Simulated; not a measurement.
# Ga2Sn: one candidate structure, part 2 of 2

Aim: relax Ga2Sn from this start, TbCd2 type (P6/mmm, No. 191), and see where it ends.

DFT PBE, scalar-relativistic, plane waves, PAW.

## 4. Full relaxation

Contents of input.yaml:

```yaml
crystal:
  lattice:
    - [4.7925624341, 0.0, 0.0]
    - [-2.3962812171, 4.1504808172, 0.0]
    - [0.0, 0.0, 3.3842745278]
  atoms:
    - { symbol: Ga, position: [0.3333333333, 0.6666666667, 0.5] }
    - { symbol: Ga, position: [0.6666666667, 0.3333333333, 0.5] }
    - { symbol: Sn, position: [0.0, 0.0, 0.0] }
basis:
  ecutwfc: 420
kpoints:
  mp_grid: { grid: [12, 12, 14] }
hamiltonian:
  xc: pbe
scf:
  occupations: { method: gaussian, width: 0.1 }
output:
  forces: true
  stress: true
  eigenvalues: true
relax:
  adjacent_minimum: "off"
  f_tol: 0.01
  max_steps: 80
  cell: { stress_tol: 0.05 }
```

Run with:

```
dft run input.yaml --threads 1 --pin off --max-ram 2560MiB --backend cpu --events-out ev --progress --plain --runs-dir out
```

The program printed:

```text
Warning: RAYON_NUM_THREADS=1 ignored (pool sized by the plan → 1); use --threads N
Engine: dft, aarch64-unknown-linux-gnu
Pseudopotentials: kind: paw
Pseudopotential: Ga, paw, valence charge 13, recommended cutoff 420 eV (normal), Ga.paw
Pseudopotential: Sn, paw, valence charge 14, recommended cutoff 420 eV (normal), Sn.paw
Functional definition: PBE
  parameter kappa = 0.804
  parameter beta = 0.06672455060314922
  exchange = pbe_x(kappa = kappa, mu = beta*pi^2/3)
  correlation = pbe_c(beta = beta)
Crystal: 3 atoms, lattice volume = 67.318 Å³
Basis set: ecut = 420 eV, 1283 PW (Γ), exchange–correlation on 72×72×48 points (8 copies of the dense FFT grid, shifted against one another)
Bands: 24, of which v1, the nominal top of the filled ones, is band 20 counted from 1 (19 counted from 0)
Symmetry: 24 space group operations
Space group: P6/mmm (ITA 191), of the structure as read, at distance tolerance 4.1e-5 Å
k-points: 152 of 2016
Non-local potential: Ga, projectors of the file, l = 0: 2, l = 1: 2, l = 2: 3, l = 3: 1
Non-local potential: Sn, projectors of the file, l = 0: 2, l = 1: 2, l = 2: 2, l = 3: 2
PAW form: soft (Blöchl's): semilocal exchange-correlation on the pseudo side does not see the compensation charge
PAW one-centre angular grid: Ga, 590 points (default); XC on 64 Gauss nodes
PAW one-centre angular grid: Sn, 590 points (default); XC on 64 Gauss nodes
Initial density: superposition of atomic densities (neutral atoms: chi_scale 0, normalization atom), corrected by the library's trained network
Initial wavefunctions: pseudopotential atomic-orbital guess
Functional: x = pbe(κ = 0.804, μ = 0.2195149727645171), c = pbe(β = 0.06672455060314922)
SCF iter   1: F=—  HF=-13590.029168 eV  |F-HF|=—  |Δ(HF+E_count)|=         —  Δρ=1.46e-3  dr2=3.01e-3  ethr=1.77e-3  ⟨swp⟩=5.6  Hψ=15372  notcnv=0
preconditioner: auto → Kerker (q_TF=auto, 2.502 Å⁻¹)  [metal: Δε(μ)=0.005 eV  Ē_g=16.590 eV  σ=0.100 eV  W_gap=0.03  n_scr=20 (ndim 8)  ℏωp=28.6 eV  f_vac=0.000  D(μ)=1.51/eV (n_scr^D=8)]
SCF iter   2: F=—  HF=-13590.027473 eV  |F-HF|=—  |Δ(HF+E_count)|=   1.69e-3  Δρ=8.95e-4  dr2=1.25e-3  ethr=7.53e-6  ⟨swp⟩=2.0  Hψ=6284  notcnv=0  defer=1
SCF iter   3: F=—  HF=-13590.027319 eV  |F-HF|=—  |Δ(HF+E_count)|=   1.55e-4  Δρ=4.95e-4  dr2=2.02e-4  ethr=3.13e-6  ⟨swp⟩=2.0  Hψ=6667  notcnv=0  defer=1
SCF iter   4: F=—  HF=-13590.027224 eV  |F-HF|=—  |Δ(HF+E_count)|=   9.45e-5  Δρ=2.22e-4  dr2=2.39e-5  ethr=5.05e-7  ⟨swp⟩=2.0  Hψ=5916  notcnv=0  defer=1
SCF iter   5: F=—  HF=-13590.027211 eV  |F-HF|=—  |Δ(HF+E_count)|=   1.32e-5  Δρ=1.31e-4  dr2=7.59e-6  ethr=5.96e-8  ⟨swp⟩=2.1  Hψ=6539  notcnv=0  defer=1
SCF iter   6: F=—  HF=-13590.027209 eV  |F-HF|=—  |Δ(HF+E_count)|=   2.11e-6  Δρ=2.66e-5  dr2=4.11e-7  ethr=1.90e-8  ⟨swp⟩=2.0  Hψ=6661  notcnv=0  defer=1
SCF iter   7: F=-13590.027209 eV  HF=-13590.027209 eV  |F-HF|=2.70e-8  |Δ(HF+E_count)|=   2.70e-7  Δρ=7.36e-6  dr2=4.48e-8  ethr=2.50e-10  ⟨swp⟩=6.3  Hψ=17081  notcnv=0
SCF 1 converged in 7 iterations: F = -13590.027209 eV  dr2 = 4.48e-8
relax step   1: F+E_penalty+E_count = -13590.02720874 eV  Δ(F+E_penalty+E_count) = +0.000e0 eV  max|allowed force component| = 6.476e-17 eV/Å  Δτ_max = 0.0000 Å  P = +0.015 GPa  Ω = 67.318 Å³  (7 SCF iters, dr2 threshold 1.00e-7 eV, accepted)
Crystal: 3 atoms, lattice volume = 67.242 Å³
Initial density: handed on by an earlier stage of this run
Initial wavefunctions: those handed on with the density
iter 1 solved again at ethr=3.72e-8 eV; its pass at ethr=3.10e-3 eV (dr2=1.49e-5 eV) is discarded
SCF iter   1: F=—  HF=-13590.027945 eV  |F-HF|=—  |Δ(HF+E_count)|=         —  Δρ=1.54e-4  dr2=2.02e-5  ethr=3.72e-8  ⟨swp⟩=3.0  Hψ=21926  notcnv=0
preconditioner: auto → Kerker (q_TF=auto, 2.502 Å⁻¹)  [metal: Δε(μ)=0.023 eV  Ē_g=16.596 eV  σ=0.100 eV  W_gap=0.13  n_scr=20 (ndim 8)  ℏωp=28.6 eV  f_vac=0.000  D(μ)=1.70/eV (n_scr^D=8)]
SCF iter   2: F=—  HF=-13590.027937 eV  |F-HF|=—  |Δ(HF+E_count)|=   7.67e-6  Δρ=1.06e-4  dr2=1.00e-5  ethr=3.72e-8  ⟨swp⟩=1.0  Hψ=3648  notcnv=0
SCF iter   3: F=—  HF=-13590.027936 eV  |F-HF|=—  |Δ(HF+E_count)|=   1.52e-6  Δρ=2.02e-5  dr2=1.94e-7  ethr=2.51e-8  ⟨swp⟩=2.2  Hψ=4592  notcnv=0
SCF iter   4: F=-13590.027936 eV  HF=-13590.027936 eV  |F-HF|=1.10e-8  |Δ(HF+E_count)|=   2.50e-7  Δρ=1.03e-5  dr2=5.84e-8  ethr=4.43e-10  ⟨swp⟩=5.7  Hψ=15605  notcnv=0
SCF 2 converged in 4 iterations: F = -13590.027936 eV  dr2 = 5.84e-8
relax step   2: F+E_penalty+E_count = -13590.02793566 eV  Δ(F+E_penalty+E_count) = -7.269e-4 eV  max|allowed force component| = 3.547e-17 eV/Å  Δτ_max = 0.0000 Å  P = +0.055 GPa  Ω = 67.242 Å³  energy of the carried Pulay correction = +2.121e-5 eV  (4 SCF iters, dr2 threshold 1.77e-7 eV, accepted)
Crystal: 3 atoms, lattice volume = 67.221 Å³
iter 1 solved again at ethr=4.83e-8 eV; its pass at ethr=3.10e-3 eV (dr2=1.93e-5 eV) is discarded
SCF iter   1: F=—  HF=-13590.028860 eV  |F-HF|=—  |Δ(HF+E_count)|=         —  Δρ=1.72e-4  dr2=2.52e-5  ethr=4.83e-8  ⟨swp⟩=3.0  Hψ=21980  notcnv=0
preconditioner: auto → Kerker (q_TF=auto, 2.502 Å⁻¹)  [metal: Δε(μ)=0.012 eV  Ē_g=16.597 eV  σ=0.100 eV  W_gap=0.07  n_scr=20 (ndim 8)  ℏωp=28.6 eV  f_vac=0.000  D(μ)=1.84/eV (n_scr^D=8)]
SCF iter   2: F=—  HF=-13590.028852 eV  |F-HF|=—  |Δ(HF+E_count)|=   8.24e-6  Δρ=1.18e-4  dr2=1.26e-5  ethr=4.83e-8  ⟨swp⟩=1.0  Hψ=3648  notcnv=0
SCF iter   3: F=—  HF=-13590.028850 eV  |F-HF|=—  |Δ(HF+E_count)|=   1.65e-6  Δρ=2.59e-5  dr2=3.31e-7  ethr=3.14e-8  ⟨swp⟩=2.7  Hψ=5516  notcnv=0
SCF iter   4: F=-13590.028850 eV  HF=-13590.028850 eV  |F-HF|=1.75e-8  |Δ(HF+E_count)|=   4.29e-7  Δρ=1.13e-5  dr2=7.72e-8  ethr=4.05e-10  ⟨swp⟩=6.0  Hψ=17233  notcnv=0
SCF 3 converged in 4 iterations: F = -13590.028850 eV  dr2 = 7.72e-8
relax step   3: F+E_penalty+E_count = -13590.02884964 eV  Δ(F+E_penalty+E_count) = -9.140e-4 eV  max|allowed force component| = 3.084e-17 eV/Å  Δτ_max = 0.0000 Å  P = +0.059 GPa  Ω = 67.221 Å³  energy of the carried Pulay correction = +2.907e-5 eV  (4 SCF iters, dr2 threshold 1.62e-7 eV, accepted)
[... 10 lines left out ...]
relax step   4: F+E_penalty+E_count = -13590.03492347 eV  Δ(F+E_penalty+E_count) = -6.074e-3 eV  max|allowed force component| = 7.864e-17 eV/Å  Δτ_max = 0.0000 Å  P = -0.013 GPa  Ω = 67.195 Å³  energy of the carried Pulay correction = +4.814e-5 eV  (5 SCF iters, dr2 threshold 2.74e-7 eV, accepted)
[... 8 lines left out ...]
relax step   5: F+E_penalty+E_count = -13590.03615212 eV  Δ(F+E_penalty+E_count) = -1.229e-3 eV  max|allowed force component| = 4.780e-17 eV/Å  Δτ_max = 0.0000 Å  P = +0.060 GPa  Ω = 67.055 Å³  energy of the carried Pulay correction = +8.588e-5 eV  (4 SCF iters, dr2 threshold 3.00e-7 eV, accepted)
[... 11 lines left out ...]
relax step   6: F+E_penalty+E_count = -13590.04061292 eV  Δ(F+E_penalty+E_count) = -4.461e-3 eV  max|allowed force component| = 4.934e-17 eV/Å  Δτ_max = 0.0000 Å  P = +0.117 GPa  Ω = 67.025 Å³  energy of the carried Pulay correction = +1.090e-4 eV  (6 SCF iters, dr2 threshold 1.80e-7 eV, accepted)
[... 11 lines left out ...]
relax step   7: F+E_penalty+E_count = -13590.01385862 eV  Δ(F+E_penalty+E_count) = +2.675e-2 eV  max|allowed force component| = 5.089e-17 eV/Å  Δτ_max = 0.0000 Å  P = +0.178 GPa  Ω = 67.167 Å³  energy of the carried Pulay correction = +1.060e-4 eV  (7 SCF iters, dr2 threshold 1.71e-7 eV, rejected (line search))
[... 14 lines left out ...]
relax step   8: F+E_penalty+E_count = -13590.04140740 eV  Δ(F+E_penalty+E_count) = -7.945e-4 eV  max|allowed force component| = 7.710e-17 eV/Å  Δτ_max = 0.0000 Å  P = -0.083 GPa  Ω = 67.346 Å³  energy of the carried Pulay correction = +3.378e-5 eV  (10 SCF iters, accepted)
[... 8 lines left out ...]
relax step   9: F+E_penalty+E_count = -13590.04174054 eV  Δ(F+E_penalty+E_count) = -3.331e-4 eV  max|allowed force component| = 4.472e-17 eV/Å  Δτ_max = 0.0000 Å  P = +0.017 GPa  Ω = 67.212 Å³  energy of the carried Pulay correction = +7.061e-5 eV  (4 SCF iters, dr2 threshold 1.48e-7 eV, accepted)
Initial wavefunctions: pseudopotential atomic-orbital guess (no wavefunctions were taken with the density)
iter 1 solved again at ethr=1.47e-7 eV; its pass at ethr=3.10e-3 eV (dr2=5.90e-5 eV) is discarded
SCF iter   1: F=—  HF=-13590.040074 eV  |F-HF|=—  |Δ(HF+E_count)|=         —  Δρ=7.13e-4  dr2=7.77e-6  ethr=1.47e-7  ⟨swp⟩=2.4  Hψ=23441  notcnv=0
preconditioner: auto → Kerker (q_TF=auto, 2.502 Å⁻¹)  [metal: Δε(μ)=0.015 eV  Ē_g=16.629 eV  σ=0.100 eV  W_gap=0.08  n_scr=20 (ndim 8)  ℏωp=28.6 eV  f_vac=0.000  D(μ)=1.28/eV (n_scr^D=6)]
SCF iter   2: F=—  HF=-13590.041339 eV  |F-HF|=—  |Δ(HF+E_count)|=   1.27e-3  Δρ=3.62e-4  dr2=2.08e-6  ethr=1.94e-8  ⟨swp⟩=1.1  Hψ=3662  notcnv=0
SCF iter   3: F=—  HF=-13590.041769 eV  |F-HF|=—  |Δ(HF+E_count)|=   4.30e-4  Δρ=7.82e-6  dr2=1.22e-8  ethr=5.20e-9  ⟨swp⟩=2.2  Hψ=5761  notcnv=0
SCF iter   4: F=—  HF=-13590.041769 eV  |F-HF|=—  |Δ(HF+E_count)|=   6.97e-8  Δρ=2.64e-6  dr2=5.67e-9  ethr=3.05e-11  ⟨swp⟩=2.0  Hψ=5951  notcnv=0
SCF iter   5: F=—  HF=-13590.041769 eV  |F-HF|=—  |Δ(HF+E_count)|=  6.86e-10  Δρ=1.05e-6  dr2=9.36e-10  ethr=1.42e-11  ⟨swp⟩=2.1  Hψ=5797  notcnv=0
SCF iter   6: F=—  HF=-13590.041769 eV  |F-HF|=—  |Δ(HF+E_count)|=  1.64e-11  Δρ=3.63e-7  dr2=9.41e-11  ethr=2.34e-12  ⟨swp⟩=2.9  Hψ=6098  notcnv=0
SCF iter   7: F=-13590.041769 eV  HF=-13590.041769 eV  |F-HF|=3.64e-12  |Δ(HF+E_count)|=  1.09e-11  Δρ=7.63e-8  dr2=6.35e-12  ethr=1.00e-12  ⟨swp⟩=5.9  Hψ=15982  notcnv=0
SCF 10 converged in 7 iterations: F = -13590.041769 eV  dr2 = 6.35e-12
relax step  10: F+E_penalty+E_count = -13590.04176893 eV  Δ(F+E_penalty+E_count) = -2.838e-5 eV  max|allowed force component| = 4.318e-17 eV/Å  Δτ_max = 0.0000 Å  P = +0.015 GPa  Ω = 67.212 Å³  stress off target by 3.50e-2 GPa  SCF on the basis re-selected at this cell (its energy is not comparable with the rows above)  (7 SCF iters)
basis re-selected at this cell: Δ(F+E_penalty+E_count) = -2.838e-5 eV, ΔP = -0.002 GPa vs the last step (what re-selecting the basis moved, of the pressure what is left beyond the Pulay correction that the steps carried, after the strain that the cell walked since its last selection, with what the two solves' SCF thresholds leave and, on support functions, any second-order correction that the steps lacked; it is no measure of the basis error at this ecutwfc). This SCF's stress stands 3.50e-2 GPa from its target on what of the cell is left free (relax.cell.stress_tol is 5.00e-2 GPa) and its largest allowed force component is 4.32e-17 eV/Å (relax.f_tol is 1.00e-2 eV/Å): within both
SCF converged after 7 iterations
Free energy (F): -13590.041769 eV
Harris-Foulkes:  -13590.041769 eV  (|F-HF|=3.64e-12)
Internal energy: -13590.035361 eV  (E = F + TS)
E sigma→0 (E₀):  -13590.038565 eV
Entropy (-TS):   -0.006408 eV (-2.136 meV/atom)
Fermi energy:    9.746697 eV
--- Per-component energies (eV) ---
  E_band       = -165.273182
  E_kinetic    = 414.255087
  E_local      = -4503.128611  (includes V_loc(G=0)·N_el)
  E_nonlocal   = 810.756247
  E_hartree    = 2243.442537
  E_xc         = -521.473970
  E_vxc        = -212.184299  (∫ρ·V_xc dr)
  E_paw        = -8104.533099  (= ΣΔE_a)
  E_vpaw       = -1161.856474  (= ΣTr[D̂ρ^β])
  E_aug_tail   = -0.000266  (compensation charges beyond the density's cutoff)
  E_ewald      = -3929.353288
  E_smearing   = -0.006408  (= −TS)
  E_closure    = 0.000000  (closes the sum)
  Σ components = -13590.041769   (vs F -13590.041769, Δ=0.00e0)
--- Forces (eV/Å), atoms counted from 1 ---
  atom   1  Ga    -0.00000000    -0.00000000     0.00000000
  atom   2  Ga     0.00000000     0.00000000     0.00000000
  atom   3  Sn     0.00000000     0.00000000     0.00000000
  max |Σ_I F_I| component: 9.25e-18 eV/Å
--- Stress (GPa, compression-positive) ---
        0.004926       0.000000       0.000000
        0.000000       0.004926       0.000000
        0.000000       0.000000       0.035003
  P = ⅓ Tr σ = 0.0150 GPa (0.150 kbar)
--- Band table (eV; the first three rows and the last of 152) ---
  k-point 0: bands = ["-11.9047", "-11.7507", "-11.7507", "-11.7071", "-11.7071", "-5.1839", "-5.0855", "-5.0855", "-5.0655", "-5.0434", "-5.0434", "-5.0234", "-5.0234", "-4.9734", "-4.9734", "-1.1328", "5.6675", "6.7280", "7.8987", "7.8987", "8.4984", "8.4984", "13.6257", "17.0818"]
  k-point 1: bands = ["-11.8915", "-11.7501", "-11.7501", "-11.7119", "-11.7119", "-5.1779", "-5.0852", "-5.0852", "-5.0578", "-5.0467", "-5.0467", "-5.0228", "-5.0228", "-4.9757", "-4.9757", "-1.0530", "5.7187", "6.7988", "7.9849", "7.9849", "8.5679", "8.5679", "12.6560", "18.2017"]
  k-point 2: bands = ["-11.8545", "-11.7486", "-11.7486", "-11.7256", "-11.7256", "-5.1610", "-5.0847", "-5.0847", "-5.0559", "-5.0559", "-5.0361", "-5.0211", "-5.0211", "-4.9822", "-4.9822", "-0.8135", "5.8581", "7.0116", "8.2419", "8.2419", "8.7731", "8.7731", "11.0157", "17.3930"]
  k-point 151: bands = ["-11.8060", "-11.8060", "-11.7374", "-11.7374", "-11.6337", "-5.1705", "-5.1425", "-5.0881", "-5.0881", "-5.0736", "-5.0736", "-5.0072", "-4.9333", "-4.9333", "-4.9086", "4.4641", "5.1266", "5.1266", "5.6402", "7.1640", "7.1640", "12.7349", "14.0774", "14.0774"]
--- Relaxed structure (9 steps of the walk, 8 accepted, 1 SCFs on fresh bases) ---
  F+E_penalty+E_count = -13590.04176893 eV   max|allowed force component| = 4.318e-17 eV/Å   (the final SCF, on the basis selected at the relaxed cell)
  cell:  # Å, volume = 67.2118 Å³
    - [4.9651016625738835, 2.990686215255014e-11, 0.0]
    - [-2.4825508313128415, 4.299904172146382, 0.0]
    - [0.0, 0.0, 3.1481709576537744]
  atoms:
    - { symbol: Ga, position: [0.33333333333333337, 0.6666666666666666, 0.5] }
    - { symbol: Ga, position: [0.6666666666666666, 0.3333333333333333, 0.5] }
    - { symbol: Sn, position: [3.481171593838331e-34, 2.6423688134529664e-34, 0.0] }
```

Wall time 2.5 min (1 thread of Arm Neoverse V1, shared host); peak memory 0.49 GiB.

Relaxation path:

```
step  E - E(step 1) (eV/cell)  largest force component (eV/Å)  pressure (GPa)  volume (Å³)
   1                   0.0000                          0.0000            0.01        67.32
   2                  -0.0007                          0.0000            0.05        67.24
   3                  -0.0016                          0.0000            0.06        67.22
   4                  -0.0077                          0.0000           -0.01        67.20
   5                  -0.0089                          0.0000            0.06        67.06
   6                  -0.0134                          0.0000            0.12        67.02
   7                   0.0133                          0.0000            0.18        67.17
   8                  -0.0142                          0.0000           -0.08        67.35
   9                  -0.0145                          0.0000            0.02        67.21
  10                  -0.0146                          0.0000            0.01        67.21
```

Step 1 is the start. Step 10 repeats the geometry before it on a plane-wave basis chosen anew for that cell, so its energy need not be comparable with the rows above. Step 7 was tried and not accepted.

|  | before | after | change |
| --- | --- | --- | --- |
| a (Å) | 4.793 | 4.965 | +3.6 % |
| b (Å) | 4.793 | 4.965 | +3.6 % |
| c (Å) | 3.384 | 3.148 | -7.0 % |
| volume (Å³/atom) | 22.44 | 22.40 | -0.2 % |
| shortest distance (Å) | 2.767 | 2.867 | +3.6 % |
| space group (0.01 Å) | P6/mmm | P6/mmm | same |

The run keeps the 24 symmetry operations of the start, so it could not have lowered the symmetry.

## 5. Changed: ecutwfc 250 eV, pseudopotentials.kind nc, pseudopotentials.accuracy standard

Contents of input.yaml:

```yaml
crystal:
  lattice:
    - [4.9651016626, 0.0, 0.0]
    - [-2.4825508313, 4.2999041721, 0.0]
    - [0.0, 0.0, 3.1481709577]
  atoms:
    - { symbol: Ga, position: [0.3333333333, 0.6666666667, 0.5] }
    - { symbol: Ga, position: [0.6666666667, 0.3333333333, 0.5] }
    - { symbol: Sn, position: [0.0, 0.0, 0.0] }
basis:
  ecutwfc: "250 eV"
kpoints:
  mp_grid: { grid: [12, 12, 14] }
hamiltonian:
  xc: pbe
  pseudopotentials: { kind: nc, accuracy: standard }
scf:
  occupations: { method: gaussian, width: 0.1 }
output:
  forces: true
  eigenvalues: true
  stress: true
```

Run with:

```
dft run input.yaml --threads 1 --pin off --max-ram 2560MiB --backend cpu --events-out ev --progress --plain --runs-dir out
```

The program printed (excerpt; [...] marks lines left out):

```text
Warning: basis.ecutwfc = 250 eV is below the records' recommended 1088.45545 eV, and the density's cutoff is lower with it unless basis.ecutrho_ratio is high enough to keep the records' density cutoff: compare with a run at a higher cutoff
Warning: RAYON_NUM_THREADS=1 ignored (pool sized by the plan → 1); use --threads N
[...]
Pseudopotentials: kind: nc
Pseudopotential: Ga, nc, valence charge 13, recommended cutoff 1088.45545 eV (normal), Ga.nc.paw (PseudoDojo's, or run here from an input of PseudoDojo's; its table is named by hamiltonian.pseudopotentials.accuracy)
Pseudopotential: Sn, nc, valence charge 14, recommended cutoff 979.609905 eV (normal), Sn.nc.paw (PseudoDojo's, or run here from an input of PseudoDojo's; its table is named by hamiltonian.pseudopotentials.accuracy)
Functional definition: PBE
[...]
Crystal: 3 atoms, lattice volume = 67.212 Å³
Basis set: ecut = 250 eV, 609 PW (Γ), exchange–correlation on 54×54×36 points (8 copies of the dense FFT grid, shifted against one another)
[...]
SCF iter  10: F=-5432.308202 eV  HF=-5432.308202 eV  |F-HF|=1.81e-8  |Δ(HF+E_count)|=   7.23e-8  Δρ=7.40e-6  dr2=2.99e-8  ethr=2.50e-10  ⟨swp⟩=7.9  Hψ=17893  notcnv=0
the search or the solves at the SCF's close seem to have found levels that the self-consistency loop had missed (the run counts 1). By its estimate they hold under 1e-12 electrons; where the run keeps them, the occupations were computed again with them
[...]
SCF converged after 10 iterations
Free energy (F): -5432.308202 eV
[...]
E sigma→0 (E₀):  -5432.302434 eV
Entropy (-TS):   -0.011535 eV (-3.845 meV/atom)
Fermi energy:    10.035212 eV
[...]
--- Forces (eV/Å), atoms counted from 1 ---
  atom   1  Ga     0.00000000    -0.00000000    -0.00000000
  atom   2  Ga     0.00000000     0.00000000     0.00000000
  atom   3  Sn    -0.00000000    -0.00000000     0.00000000
[...]
--- Stress (GPa, compression-positive) ---
      -35.223446      -0.000000      -0.000000
        0.000000     -35.223446       0.000000
       -0.000000       0.000000     -41.147594
  P = ⅓ Tr σ = -37.1982 GPa (-371.982 kbar)
--- Band table (eV; the first three rows and the last of 152) ---
[... band rows left out ...]
[...]
```

Wall time 11 s (1 thread of Arm Neoverse V1, shared host); peak memory 0.3 GiB.

| run | ending | energy change | pressure (GPa) | gap (eV) | force (eV/Å) | cycles | time |
| --- | --- | --- | --- | --- | --- | --- | --- |
| step 4 | converged | - | 0.0 | 0.00 | 0.00 | - | 2.5 min |
| variant | converged | not comparable | -37.2 | 0.00 | 0.00 | 10 | 11 s |

After a change of potentials the difference of the totals has no physical meaning; the pressure goes from 0.0 to -37.2 GPa. The cutoff changed too. The cutoff is under what these potentials recommend, as the log warns, so basis error is mixed in.

## 6. Results

The summary covers parts 1 to 2. Changes of volume or cell count from the first structure of part 1.

Formation energies count from the elements, computed with the same settings in runs not shown here.

| quantity | value |
| --- | --- |
| cell | a = 4.965 Å, b = 4.965 Å, c = 3.148 Å, α = 90.00°, β = 90.00°, γ = 120.00° |
| space group | P6/mmm (No. 191) |
| volume | 22.40 Å³/atom |
| gap on the mesh | none (metal) |
| formation energy from the elements | +0.071 eV/atom |

In words: The space group stayed P6/mmm, and from the first guess the volume went from 18.78 to 22.40 Å³/atom. The formation energy of +0.07 eV/atom is positive, so the elements lie lower than this structure; another structure of the compound can lie lower.
